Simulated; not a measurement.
# Sc3Ru: from a guess to a relaxed structure, part 2 of 2

Aim: relax a trial structure of Sc3Ru and see where it ends.

DFT PBE, scalar-relativistic, plane waves, PAW. The steps go on from the part before.

## Step 4: Spin check on a coarse mesh

File input.yaml:

```yaml
crystal:
  lattice:
    - [-2.7631430958, 2.7631430958, 2.7631430958]
    - [2.7631430958, -2.7631430958, 2.7631430958]
    - [2.7631430958, 2.7631430958, -2.7631430958]
  atoms:
    - { symbol: Sc, position: [0.0, 0.5, 0.5], spin: 1.0 }
    - { symbol: Sc, position: [0.5, 0.0, 0.5], spin: 1.0 }
    - { symbol: Sc, position: [0.5, 0.5, 0.0], spin: 1.0 }
    - { symbol: Ru, position: [0.0, 0.0, 0.0], spin: 1.0 }
basis:
  ecutwfc: 420
kpoints:
  mp_grid: { grid: [4, 4, 4] }
hamiltonian:
  xc: pbe
scf:
  occupations: { method: gaussian, width: 0.1 }
  lower_state_search: "off"
output:
  forces: true
  stress: true
  eigenvalues: true
  populations: true
magnetization:
  spin_polarized: true
```

On the command line:

```bash
dft run input.yaml --threads 1 --pin off --max-ram 2560MiB --backend cpu --events-out ev --progress --plain --runs-dir out
```

What it wrote, shortened:

```text
[...]
SCF converged after 17 iterations
Magnetization: 0.7218 μB (24.8609 up, 24.1391 down)
Absolute magnetization: 0.9945 μB (∫|ρ↑−ρ↓|, with the PAW one-centre terms)
Spin contamination: 0.1002 ħ² per cell (⟨S²⟩ above its minimum at these occupations)
Per-site moments (μB) at R_I (Å): [(0.2115513373981162, 1.1397965270175001), (0.21155133739811635, 1.1397965270175001), (0.21155133739811616, 1.1397965270175001), (-0.11044799851584385, 1.1397965270175001)]
Free energy (F): -12283.934492 eV
[...]
E sigma→0 (E₀):  -12283.917235 eV
Entropy (-TS):   -0.034514 eV (-8.628 meV/atom)
Fermi energy:    11.721720 eV
[...]
--- Forces (eV/Å), atoms counted from 1 ---
  atom   1  Sc    -0.00000000    -0.00000000     0.00000000
  atom   2  Sc     0.00000000     0.00000000     0.00000000
  atom   3  Sc     0.00000000    -0.00000000    -0.00000000
  atom   4  Ru    -0.00000000     0.00000000     0.00000000
[...]
--- Stress (GPa, compression-positive) ---
        0.153603      -0.000000      -0.000000
       -0.000000       0.153603       0.000000
        0.000000       0.000000       0.153603
  P = ⅓ Tr σ = 0.1536 GPa (1.536 kbar)
--- Band table (eV; the first three rows and the last of 16) ---
[...]
--- Löwdin populations: 4 sites ---
  site symbol       q [e]    m [muB]
     0     Sc     10.7267     0.2771
     1     Sc     10.7267     0.2771
     2     Sc     10.7267     0.2771
     3     Ru     16.4405    -0.1264
  spilling = 0.007741 (of n_electrons = 49.000000)
```

Wall time 6 s (1 thread of Intel Xeon at 2.70GHz, shared host); peak memory 0.39 GiB.

Site by site:

| atom | moment in the atom's sphere (μB) | Löwdin electrons |
| --- | --- | --- |
| Sc1 | 0.21 | 10.73 |
| Sc2 | 0.21 | 10.73 |
| Sc3 | 0.21 | 10.73 |
| Ru4 | -0.11 | 16.44 |

The Löwdin counts miss 0.38 of the 49 electrons, which the atomic orbitals do not span, so they are no charges.

The same cell is solved with trial moments on Ru and Sc. The largest site moment that stays is 0.21 μB and the cell's total 0.72 μB. The workflow keeps spin only above 0.25 μB on a site, so the next run goes without spin, although a moment survived, so a magnetic state may lie a little lower.

## Step 5: Relaxation on the finer mesh

The end of the coarse run is made exact in the group found at a tolerance of 0.06 Å and reduced to its primitive cell.

File input.yaml:

```yaml
crystal:
  lattice:
    - [-2.7631430958, 2.7631430958, 2.7631430958]
    - [2.7631430958, -2.7631430958, 2.7631430958]
    - [2.7631430958, 2.7631430958, -2.7631430958]
  atoms:
    - { symbol: Sc, position: [0.0, 0.5, 0.5] }
    - { symbol: Sc, position: [0.5, 0.0, 0.5] }
    - { symbol: Sc, position: [0.5, 0.5, 0.0] }
    - { symbol: Ru, position: [0.0, 0.0, 0.0] }
basis:
  ecutwfc: 420
kpoints:
  mp_grid: { grid: [12, 12, 12] }
hamiltonian:
  xc: pbe
scf:
  occupations: { method: gaussian, width: 0.1 }
output:
  forces: true
  stress: true
  eigenvalues: true
relax:
  adjacent_minimum: "off"
  f_tol: 0.01
  max_steps: 80
  cell: { stress_tol: 0.05 }
```

On the command line:

```bash
dft run input.yaml --threads 1 --pin off --max-ram 2560MiB --backend cpu --events-out ev --progress --plain --runs-dir out
```

What it wrote, shortened:

```text
Warning: RAYON_NUM_THREADS=1 ignored (pool sized by the plan → 1); use --threads N
[...]
[... 4 set-up lines as earlier in the session ...]
[...]
Crystal: 4 atoms, lattice volume = 84.386 Å³
Basis set: ecut = 420 eV, 1601 PW (Γ), exchange–correlation on 64×64×64 points (8 copies of the dense FFT grid, shifted against one another)
Bands: 30, of which v1, the nominal top of the filled ones, is band 25 counted from 1 (24 counted from 0)
[... 1 set-up line as earlier in the session ...]
Space group: Im-3m (ITA 229), of the structure as read, at distance tolerance 4.4e-5 Å
k-points: 72 of 1728
[...]
SCF iter   1: F=—  HF=-12283.980918 eV  |F-HF|=—  |Δ(HF+E_count)|=         —  Δρ=7.28e-3  dr2=9.52e-2  ethr=1.77e-3  ⟨swp⟩=3.9  Hψ=7017  notcnv=0
[...]
  atom   4  Ru    -0.00000000     0.00000000     0.00000000
[...]
--- Stress (GPa, compression-positive) ---
        0.000045      -0.000000      -0.000000
        0.000000       0.000045       0.000000
        0.000000      -0.000000       0.000045
  P = ⅓ Tr σ = 0.0000 GPa (0.000 kbar)
--- Band table (eV; the first three rows and the last of 72) ---
[...]
--- Relaxed structure (3 steps of the walk, 3 accepted, 1 SCFs on fresh bases) ---
  F+E_penalty+E_count = -12283.97573014 eV   max|allowed force component| = 2.276e-29 eV/Å   (the final SCF, on the basis selected at the relaxed cell)
  cell:  # Å, volume = 84.2618 Å³
    - [-2.761787593328578, 2.761787593328578, 2.761787593328578]
    - [2.761787593328578, -2.761787593328578, 2.761787593328578]
    - [2.761787593328578, 2.761787593328578, -2.761787593328578]
  atoms:
    - { symbol: Sc, position: [-2.643908430517321e-35, 0.5, 0.5] }
    - { symbol: Sc, position: [0.5, -4.686873369172732e-35, 0.5] }
    - { symbol: Sc, position: [0.5, 0.5, 1.7396704336864577e-36] }
    - { symbol: Ru, position: [-1.4747868432816144e-37, 3.743689674607663e-37, 2.268902831557167e-37] }
```

Wall time 39 s (1 thread of Intel Xeon at 2.70GHz, shared host); peak memory 0.48 GiB.

Relaxation path:

| step | energy from step 1 (eV/cell) | largest force component (eV/Å) | pressure (GPa) | volume (Å³) |
| --- | --- | --- | --- | --- |
| 1 | 0.0000 | 0.0000 | -0.10 | 84.39 |
| 2 | -0.0001 | 0.0000 | 0.05 | 84.19 |
| 3 | -0.0001 | 0.0000 | 0.00 | 84.26 |
| 4 | 0.0000 | 0.0000 | 0.00 | 84.26 |

Step 1 is the start. Step 4 repeats the geometry before it on a plane-wave basis chosen anew for that cell, so its energy need not be comparable with the rows above.

Lengths and angles in the start's conventional setting:

|  | before | after | change |
| --- | --- | --- | --- |
| a (Å) | 5.526 | 5.524 | 0.0 % |
| b (Å) | 5.526 | 5.524 | 0.0 % |
| c (Å) | 5.526 | 5.524 | 0.0 % |
| volume (Å³/atom) | 21.10 | 21.07 | -0.1 % |
| shortest distance (Å) | 2.763 | 2.762 | 0.0 % |
| space group (0.01 Å) | Im-3m | Im-3m | same |

The run keeps the 48 symmetry operations of the start, so it could not have lowered the symmetry.

## Step 6: The same system, input altered

Edit input.yaml of step 5 so:

```diff
@@ -15,9 +15,10 @@
 hamiltonian:
-  xc: pbe
+  xc: b3-lyp
 scf:
   occupations: { method: gaussian, width: 0.1 }
+  max_iter: 60
 output:
   forces: true
+  eigenvalues: true
   stress: true
-  eigenvalues: true
 relax:
```

On the command line:

```bash
dft run input.yaml --threads 1 --pin off --max-ram 2560MiB --backend cpu --events-out ev --progress --plain --runs-dir out
```

What it wrote:

```text
Error: YAML parse error: error: line 16 column 7: hamiltonian.xc: unknown variant `b3-lyp`, expected one of `lda`, `lda-pw`, `pw92`, `pbe`, `pbesol`, `rpbe`, `revpbe`, `blyp`, `pbe0`, `revpbe0`, `b3lyp`, `b3lyp5`, `hse06`, `wpbeh`, `hiss`, `lc_wpbe`, `cam_b3lyp`, `hf`, `r2scan`, `r2scanh`, `r2scan0`, `r2scan50`
  --> <input>:16:7
   |
14 |   mp_grid: { grid: [12, 12, 12] }
15 | hamiltonian:
16 |   xc: b3-lyp
   |       ^ hamiltonian.xc: unknown variant `b3-lyp`, expected one of `lda`, `lda-pw`, `pw92`, `pbe`, `pbesol`, `rpbe`, `revpbe`, `blyp`, `pbe0`, `revpbe0`, `b3lyp`, `b3lyp5`, `hse06`, `wpbeh`, `hiss`, `lc_wpbe`, `cam_b3lyp`, `hf`, `r2scan`, `r2scanh`, `r2scan0`, `r2scan50`
17 | scf:
18 |   occupations: { method: gaussian, width: 0.1 }
   |
```

Wall time 0.04 s (1 thread of Intel Xeon at 2.70GHz, shared host); peak memory 0.027 GiB.

## Step 7: What went wrong

The program refused the input before any cycle. The line that matters: «line 16 column 7: hamiltonian.xc: unknown variant `b3-lyp`, expected one of `lda`, `lda-pw`, `pw92`, `pbe`, `pbesol`, `rpbe`, `revpbe`, `blyp`, ...»

The suspect setting: hamiltonian.xc is b3-lyp. The method's name matches nothing in the program's list.

Remedy: set hamiltonian.xc to pbe. Any name on the list would pass the check; a listed functional of a like name need not be the same functional.

## Step 8: Summary of results

What follows sums up all 2 parts. Changes of volume or cell count from the first structure of part 1.

| quantity | value |
| --- | --- |
| symmetry at the end (tolerance 0.05 Å) | space group Im-3m (No. 229) |
| conventional cell | a = 5.524 Å, b = 5.524 Å, c = 5.524 Å, α = 90.00°, β = 90.00°, γ = 90.00° |
| volume | 21.07 Å³/atom |
| energy over the elements | +0.54 eV/atom |
| gap on the mesh | none (metal) |

In words: The space group Im-3m (No. 229) is kept, and the volume per atom grows by 5.2 % from the first guess. With a positive formation energy it can't be a ground state. No finished test with a distortion of lower symmetry is shown, so the end may be a saddle point. Other magnetic orders were not searched.
